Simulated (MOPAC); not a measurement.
# PM3 run of CSe2 (carbon diselenide)

What is the adiabatic ionisation energy of CSe2 (carbon diselenide) at PM3? 

The results are computed with MOPAC 23.2.5.

2 further runs of the same task are left out: 2 set aside as unsound or not needed.

**1. The structure to begin with**

CSe2 has 3 atoms, charge 0, and is taken as a singlet. As SMILES, `[Se]=C=[Se]`. All atoms were displaced at random from a relaxed shape. The run starts from this shape.

Bond lengths: Se1–C2 1.690 Å, C2–Se3 1.700 Å. Angles: Se1–C2–Se3 178.6°.

**2. A geometry optimisation at PM3**

Contents of cse2.mop:

```
MULLIK GNORM=0.05 DISP CYCLES=300 EF BONDS PM3 THREADS=1 AUX(PRECISION=6)
CSe2 charge 0
[Se]=C=[Se]
Se    -1.268877 1     0.969403 1    -0.578691 1
C     -0.010271 1    -0.003203 1    -0.008005 1
Se     1.276712 1    -0.948149 1     0.576780 1
```

Launch:

```
$ mopac cse2.mop
```

cse2.out:

```text
MOPAC v23.2.5
PM3 CALCULATION RESULTS

 *  PM3        - The PM3 Hamiltonian to be used
 *  EF         - USE EF ROUTINE FOR MINIMUM SEARCH
 *  THREADS=1  - MULTI-THREADING NOT USED
 *  CYCLES=    - DO A MAXIMUM OF 300 STEPS
 *  GNORM      - EXIT WHEN GRADIENT NORM DROPS BELOW 0.050
 *  AUX        - OUTPUT AUXILIARY INFORMATION
 *  DISP       - PRINT DISPERSION AND HYDROGEN BOND ENERGIES
 *  BONDS      - FINAL BOND-ORDER MATRIX TO BE PRINTED
 *  MULLIK     - THE MULLIKEN ANALYSIS TO BE PERFORMED
MULLIK GNORM=0.05 DISP CYCLES=300 EF BONDS PM3 THREADS=1 AUX(PRECISION=6)
 CSe2 charge 0
 [Se]=C=[Se]
   ATOM   CHEMICAL          X               Y               Z
  NUMBER   SYMBOL      (ANGSTROMS)     (ANGSTROMS)     (ANGSTROMS)

     1      Se         -1.26887700  *   0.96940300  *  -0.57869100  *
     2       C         -0.01027100  *  -0.00320300  *  -0.00800500  *
     3      Se          1.27671200  *  -0.94814900  *   0.57678000  *

          CARTESIAN COORDINATES

    NO.       ATOM           X           Y           Z

     1        Se         -1.2689      0.9694     -0.5787
     2         C         -0.0103     -0.0032     -0.0080
     3        Se          1.2767     -0.9481      0.5768

           Empirical Formula: C Se2  =     3 atoms

      MOLECULAR POINT GROUP   :   D2h

      RHF CALCULATION, NO. OF DOUBLY OCCUPIED LEVELS = 8

          Geometry optimization using EF

          DIAGONAL MATRIX USED AS START HESSIAN

 CYCLE:     1 TIME:   0.000 TIME LEFT:  2.00D  GRAD.:    94.326 HEAT:  76.36014
 CYCLE:     2 TIME:   0.008 TIME LEFT:  2.00D  GRAD.:    48.920 HEAT:  67.17296
 CYCLE:     3 TIME:   0.000 TIME LEFT:  2.00D  GRAD.:    32.105 HEAT:  65.43430
 CYCLE:     4 TIME:   0.000 TIME LEFT:  2.00D  GRAD.:     6.550 HEAT:  64.79119
 CYCLE:     5 TIME:   0.000 TIME LEFT:  2.00D  GRAD.:     1.017 HEAT:  64.75803
 CYCLE:     6 TIME:   0.000 TIME LEFT:  2.00D  GRAD.:     0.831 HEAT:  64.75699
 CYCLE:     7 TIME:   0.000 TIME LEFT:  2.00D  GRAD.:     0.412 HEAT:  64.75655
 CYCLE:     8 TIME:   0.000 TIME LEFT:  2.00D  GRAD.:     0.204 HEAT:  64.75628
 CYCLE:     9 TIME:   0.000 TIME LEFT:  2.00D  GRAD.:     0.152 HEAT:  64.75628
 CYCLE:    10 TIME:   0.000 TIME LEFT:  2.00D  GRAD.:     0.030 HEAT:  64.75623

     GRADIENT =  0.03043 IS LESS THAN CUTOFF =  0.05000

 -------------------------------------------------------------------------------
 MULLIK GNORM=0.05 DISP CYCLES=300 EF BONDS PM3 THREADS=1 AUX(PRECISION=6)
 CSe2 charge 0
 [Se]=C=[Se]

     GEOMETRY OPTIMISED USING EIGENVECTOR FOLLOWING (EF).
     SCF FIELD WAS ACHIEVED

                              PM3 CALCULATION

          FINAL HEAT OF FORMATION =         64.75623 KCAL/MOL =     270.94007 KJ/MOL

          TOTAL ENERGY            =     -11670.74211 KCAL/MOL = ELECTRONIC ENERGY + CORE-CORE REPULSION
          ENERGY OF ATOMS         =      11735.49834 KCAL/MOL
                              SUM =         64.75623 KCAL/MOL
          DISPERSION ENERGY       =          0.00000 KCAL/MOL
                              SUM =         64.75623 KCAL/MOL = FINAL HEAT OF FORMATION

          TOTAL ENERGY            =       -506.09128 EV
          ELECTRONIC ENERGY       =       -971.57593 EV
          CORE-CORE REPULSION     =        465.48465 EV
          COSMO AREA              =        103.12 SQUARE ANGSTROMS
          COSMO VOLUME            =         88.28 CUBIC ANGSTROMS

          GRADIENT NORM           =          0.03043          =       0.01757 PER ATOM
          IONIZATION POTENTIAL    =          9.751014 EV
          HOMO LUMO ENERGIES (EV) =         -9.751 -2.478
          NO. OF FILLED LEVELS    =          8
          MOLECULAR WEIGHT        =        169.9310         POINT GROUP:  D*h

          MOLECULAR DIMENSIONS (Angstroms)

            Atom       Atom       Distance
           Se     3   Se     1     3.08165
            C     2   Se     1     0.00006
           Se     1   Se     3     0.00000

          SCF CALCULATIONS        =         11

          WALL-CLOCK TIME         =      0.008 SECONDS
          COMPUTATION TIME        =      0.013 SECONDS

   ATOM   CHEMICAL          X               Y               Z
  NUMBER   SYMBOL      (ANGSTROMS)     (ANGSTROMS)     (ANGSTROMS)

     1      Se         -1.15542052  *   0.87993001  *  -0.52729143  *
     2       C          0.00162928  *   0.00841404  *  -0.00209196  *
     3      Se          1.15861418  *  -0.86320688  *   0.52307423  *

                             CARTESIAN COORDINATES

   1   Se       -1.155420518     0.879930010    -0.527291432
   2    C        0.001629281     0.008414036    -0.002091959
   3   Se        1.158614179    -0.863206878     0.523074233

           Empirical Formula: C Se2  =     3 atoms

      MOLECULAR POINT GROUP   :   D*h

                  EIGENVALUES
 -30.20146 -21.90475 -14.66417 -14.66417 -13.92945 -12.13237  -9.75101  -9.75101
  -2.47775  -2.47775  -1.76564  -1.57770

              NET ATOMIC CHARGES AND DIPOLE CONTRIBUTIONS

  ATOM NO.   TYPE          CHARGE      No. of ELECS.   s-Pop       p-Pop
    1         Se           0.244391        5.7556     1.84143     3.91418
    2          C          -0.488783        4.4888     1.31925     3.16953
    3         Se           0.244392        5.7556     1.84143     3.91418
 DIPOLE           X         Y         Z       TOTAL
 POINT-CHG.    -0.000    -0.000    -0.000     0.000
 HYBRID         0.000     0.000     0.000     0.000
 SUM            0.000    -0.000     0.000     0.000

          ATOMIC ORBITAL ELECTRON POPULATIONS

     Atom    s        px        py        pz
    1 Se   1.84143   1.16212   1.31304   1.43901
    2  C   1.31925   1.11063   1.05337   1.00554
    3 Se   1.84143   1.16220   1.31295   1.43903

          BONDING CONTRIBUTION OF EACH M.O.

  1.6884  1.3813  1.4993  1.4993  0.0789  0.5771  0.9783  0.9783 -2.4776 -2.4776
 -1.8736 -1.8521

            (VALENCIES)   BOND ORDERS

     1 Se     (2.415)     2  C 1.926     3 Se 0.489

     2  C     (3.852)     1 Se 1.926     3 Se 1.926

     3 Se     (2.415)     2  C 1.926     1 Se 0.489

           MULLIKEN POPULATION ANALYSIS

        MULLIKEN POPULATIONS AND CHARGES

      NO.  ATOM   POPULATION      CHARGE
        1   Se     5.597715      0.402285
        2    C     4.804571     -0.804571
        3   Se     5.597714      0.402286

          Chemical-Potential Equalization

          Energy                    =                  NaN   kcal/mol
          Pot(1)                    =                  NaN   eV
          Dipole correction(1)      =                  NaN   au

 *                    *
 * JOB ENDED NORMALLY *
 *                    *

 TOTAL JOB TIME:             0.02 SECONDS

 == MOPAC DONE ==
```

Wall time 0.04 s (1 thread of Arm Neoverse V1, shared host).

Steps, from the record of the run:

| step | energy from the first frame kept (eV) | largest force (eV/Å) |
| --- | --- | --- |
| 0 | 0.0000 | 2.9464 |
| 1 | -0.3984 | 1.5273 |
| 2 | -0.4738 | 1.0107 |
| 3 | -0.5017 | 0.2191 |
| 4 | -0.5031 | 0.0286 |
| 5 | -0.5032 | 0.0289 |
| 6 | -0.5032 | 0.0117 |
| 7 | -0.5032 | 0.0061 |
| 8 | -0.5032 | 0.0048 |
| 9 | -0.5032 | 0.0011 |

After the run. Bond lengths: Se1–C2 1.541 Å, C2–Se3 1.541 Å. Angles: Se1–C2–Se3 180.0°.

**3. The doublet cation: a geometry optimisation at PM3**

Contents of mol.mop:

```
PM3 CYCLES=300 CHARGE=1 DISP DOUBLET GNORM=0.05 UHF THREADS=1 AUX(PRECISION=6)
CSe2, PM3

Se    -1.155421 1     0.879930 1    -0.527291 1
C      0.001629 1     0.008414 1    -0.002092 1
Se     1.158614 1    -0.863207 1     0.523074 1
```

Launch:

```
$ mopac mol.mop
```

mol.out:

```text
MOPAC v23.2.5
PM3 CALCULATION RESULTS

 *  PM3        - The PM3 Hamiltonian to be used
 *  DOUBLET    - SPIN STATE DEFINED AS A DOUBLET
 *  UHF        - UNRESTRICTED HARTREE-FOCK CALCULATION
 *
 *
 *
 *                 CHARGE ON SYSTEM = +1
 *
 *
 *
 *  THREADS=1  - MULTI-THREADING NOT USED
 *  CYCLES=    - DO A MAXIMUM OF 300 STEPS
 *  GNORM      - EXIT WHEN GRADIENT NORM DROPS BELOW 0.050
 *  AUX        - OUTPUT AUXILIARY INFORMATION
 *  DISP       - PRINT DISPERSION AND HYDROGEN BOND ENERGIES
PM3 CYCLES=300 CHARGE=1 DISP DOUBLET GNORM=0.05 UHF THREADS=1 AUX(PRECISION=6)
 CSe2, PM3

   ATOM   CHEMICAL          X               Y               Z
  NUMBER   SYMBOL      (ANGSTROMS)     (ANGSTROMS)     (ANGSTROMS)

     1      Se         -1.15542100  *   0.87993000  *  -0.52729100  *
     2       C          0.00162900  *   0.00841400  *  -0.00209200  *
     3      Se          1.15861400  *  -0.86320700  *   0.52307400  *

          CARTESIAN COORDINATES

    NO.       ATOM           X           Y           Z

     1        Se         -1.1554      0.8799     -0.5273
     2         C          0.0016      0.0084     -0.0021
     3        Se          1.1586     -0.8632      0.5231

           Empirical Formula: C Se2  =     3 atoms

      MOLECULAR POINT GROUP   :   D*h

 DOUBLET STATE CALCULATION

          UHF CALCULATION, NO. OF ALPHA ELECTRONS =    8
                           NO. OF BETA  ELECTRONS =    7

          Geometry optimization using EF

          DIAGONAL MATRIX USED AS START HESSIAN

 CYCLE:     1 TIME:   0.000 TIME LEFT:  2.00D  GRAD.:    25.208 HEAT:  278.8061
 CYCLE:     2 TIME:   0.000 TIME LEFT:  2.00D  GRAD.:     6.530 HEAT:  278.2740
 CYCLE:     3 TIME:   0.000 TIME LEFT:  2.00D  GRAD.:     1.408 HEAT:  278.2202
 CYCLE:     4 TIME:   0.000 TIME LEFT:  2.00D  GRAD.:     0.086 HEAT:  278.2165
 CYCLE:     5 TIME:   0.000 TIME LEFT:  2.00D  GRAD.:     0.020 HEAT:  278.2165

     GRADIENT =  0.01995 IS LESS THAN CUTOFF =  0.05000

 -------------------------------------------------------------------------------
 PM3 CYCLES=300 CHARGE=1 DISP DOUBLET GNORM=0.05 UHF THREADS=1 AUX(PRECISION=6)
 CSe2, PM3

     GEOMETRY OPTIMISED USING EIGENVECTOR FOLLOWING (EF).
     SCF FIELD WAS ACHIEVED

                              PM3 CALCULATION

          FINAL HEAT OF FORMATION =        278.21651 KCAL/MOL =    1164.05789 KJ/MOL

          TOTAL ENERGY            =     -11457.28183 KCAL/MOL = ELECTRONIC ENERGY + CORE-CORE REPULSION
          ENERGY OF ATOMS         =      11735.49834 KCAL/MOL
                              SUM =        278.21651 KCAL/MOL
          DISPERSION ENERGY       =          0.00000 KCAL/MOL
                              SUM =        278.21651 KCAL/MOL = FINAL HEAT OF FORMATION

          TOTAL ENERGY            =       -496.83476 EV
          ELECTRONIC ENERGY       =       -955.85261 EV
          CORE-CORE REPULSION     =        459.01784 EV
          COSMO AREA              =        103.93 SQUARE ANGSTROMS
          COSMO VOLUME            =         89.10 CUBIC ANGSTROMS

          GRADIENT NORM           =          0.01995          =       0.01152 PER ATOM
          IONIZATION POTENTIAL    =         14.360693 EV
          ALPHA SOMO LUMO (EV)    =        -15.957 -7.656
          BETA  SOMO LUMO (EV)    =        -14.361 -8.825
          NO. OF ALPHA ELECTRONS  =          8
          NO. OF BETA  ELECTRONS  =          7
          MOLECULAR WEIGHT        =        169.9310         POINT GROUP:  D*h

          MOLECULAR DIMENSIONS (Angstroms)

            Atom       Atom       Distance
           Se     3   Se     1     3.15092
            C     2   Se     1     0.00002
           Se     1   Se     3     0.00000

          SCF CALCULATIONS        =          6

          WALL-CLOCK TIME         =      0.016 SECONDS
          COMPUTATION TIME        =      0.012 SECONDS

   ATOM   CHEMICAL          X               Y               Z
  NUMBER   SYMBOL      (ANGSTROMS)     (ANGSTROMS)     (ANGSTROMS)

     1      Se         -1.18142754  *   0.89952828  *  -0.53909547  *
     2       C          0.00161327  *   0.00838565  *  -0.00210005  *
     3      Se          1.18462667  *  -0.88279422  *   0.53488161  *

                             CARTESIAN COORDINATES

   1   Se       -1.181427536     0.899528277    -0.539095466
   2    C        0.001613269     0.008385655    -0.002100053
   3   Se        1.184626673    -0.882794221     0.534881607

           Empirical Formula: C Se2  =     3 atoms

      MOLECULAR POINT GROUP   :   D*h

          ALPHA EIGENVALUES
 -35.17703 -28.17816 -20.98938 -20.26477 -19.69204 -18.30686 -17.16582 -15.95731
  -7.65605  -7.61521  -7.52585  -7.27153

           BETA EIGENVALUES
 -35.46090 -26.54065 -19.99669 -19.88219 -18.50403 -17.10210 -14.36069  -8.82456
  -8.04746  -7.17664  -7.15698  -6.63649

              NET ATOMIC CHARGES AND DIPOLE CONTRIBUTIONS

  ATOM NO.   TYPE          CHARGE      No. of ELECS.   s-Pop       p-Pop
    1         Se           0.745862        5.2541     1.86643     3.38771
    2          C          -0.491727        4.4917     1.33240     3.15933
    3         Se           0.745865        5.2541     1.86642     3.38771
 DIPOLE           X         Y         Z       TOTAL
 POINT-CHG.    -0.000    -0.000    -0.000     0.000
 HYBRID         0.000     0.000     0.000     0.000
 SUM            0.000     0.000     0.000     0.000

          ATOMIC ORBITAL ELECTRON POPULATIONS

     Atom    s        px        py        pz
    1 Se   1.86643   1.02387   0.95590   1.40794
    2  C   1.33240   1.10221   1.06826   0.98887
    3 Se   1.86642   1.02387   0.95590   1.40794

                    (SZ)    =    0.500000
                    (S**2)  =    1.056449

          ATOMIC ORBITAL SPIN POPULATIONS

    Atom   Total    s     px     py     pz
         Atomic
    1 Se  0.9384  0.047  0.227  0.512  0.152
    2  C -0.8768 -0.066 -0.221 -0.354 -0.236
    3 Se  0.9384  0.047  0.227  0.512  0.152

 *                    *
 * JOB ENDED NORMALLY *
 *                    *

 TOTAL JOB TIME:             0.02 SECONDS

 == MOPAC DONE ==
```

Run time: 0.04 s. Hardware: 1 thread of Arm Neoverse V1, shared host.

The path in brief:

```csv
step,energy from the first frame kept (eV),largest force (eV/Å)
0,0.0000,0.7730
1,-0.0231,0.2002
2,-0.0254,0.0432
3,-0.0256,0.0026
4,-0.0256,0.0006
```

After the run. Bond lengths: Se1–C2 1.575 Å, C2–Se3 1.575 Å. Angles: Se1–C2–Se3 180.0°.

**4. Outcome**

Level: PM3.

```
                                                               quantity           value
                                    run 1, PM3: total energy at the end    -18.59851 Eh
                                              run 1, PM3: dipole moment          0.00 D
                                                run 1, PM3: HOMO energy        -9.75 eV
                                                run 1, PM3: LUMO energy        -2.48 eV
                                              run 1, PM3: HOMO–LUMO gap         7.27 eV
                                          run 1, PM3: heat of formation   64.8 kcal/mol
                                doublet cation: total energy at the end    -18.25834 Eh
                             doublet cation: HOMO energy (over α and β)       -14.36 eV
                             doublet cation: LUMO energy (over α and β)        -8.82 eV
                                      doublet cation: heat of formation  278.2 kcal/mol
                                                   doublet cation: ⟨S²⟩           1.056
adiabatic ionisation energy (to the doublet cation, no zero-point term)        9.257 eV
```

In words: The adiabatic ionisation energy (to the doublet cation, no zero-point term) is 9.26 eV (893 kJ/mol). The optimisation (run 1, PM3) took 9 steps and changed the energy by -0.503 eV. ⟨S²⟩ (doublet cation) is 1.06 where a pure doublet has 0.75: the reference is spin-contaminated. The optimisation (doublet cation) took 4 steps and changed the energy by -0.026 eV.
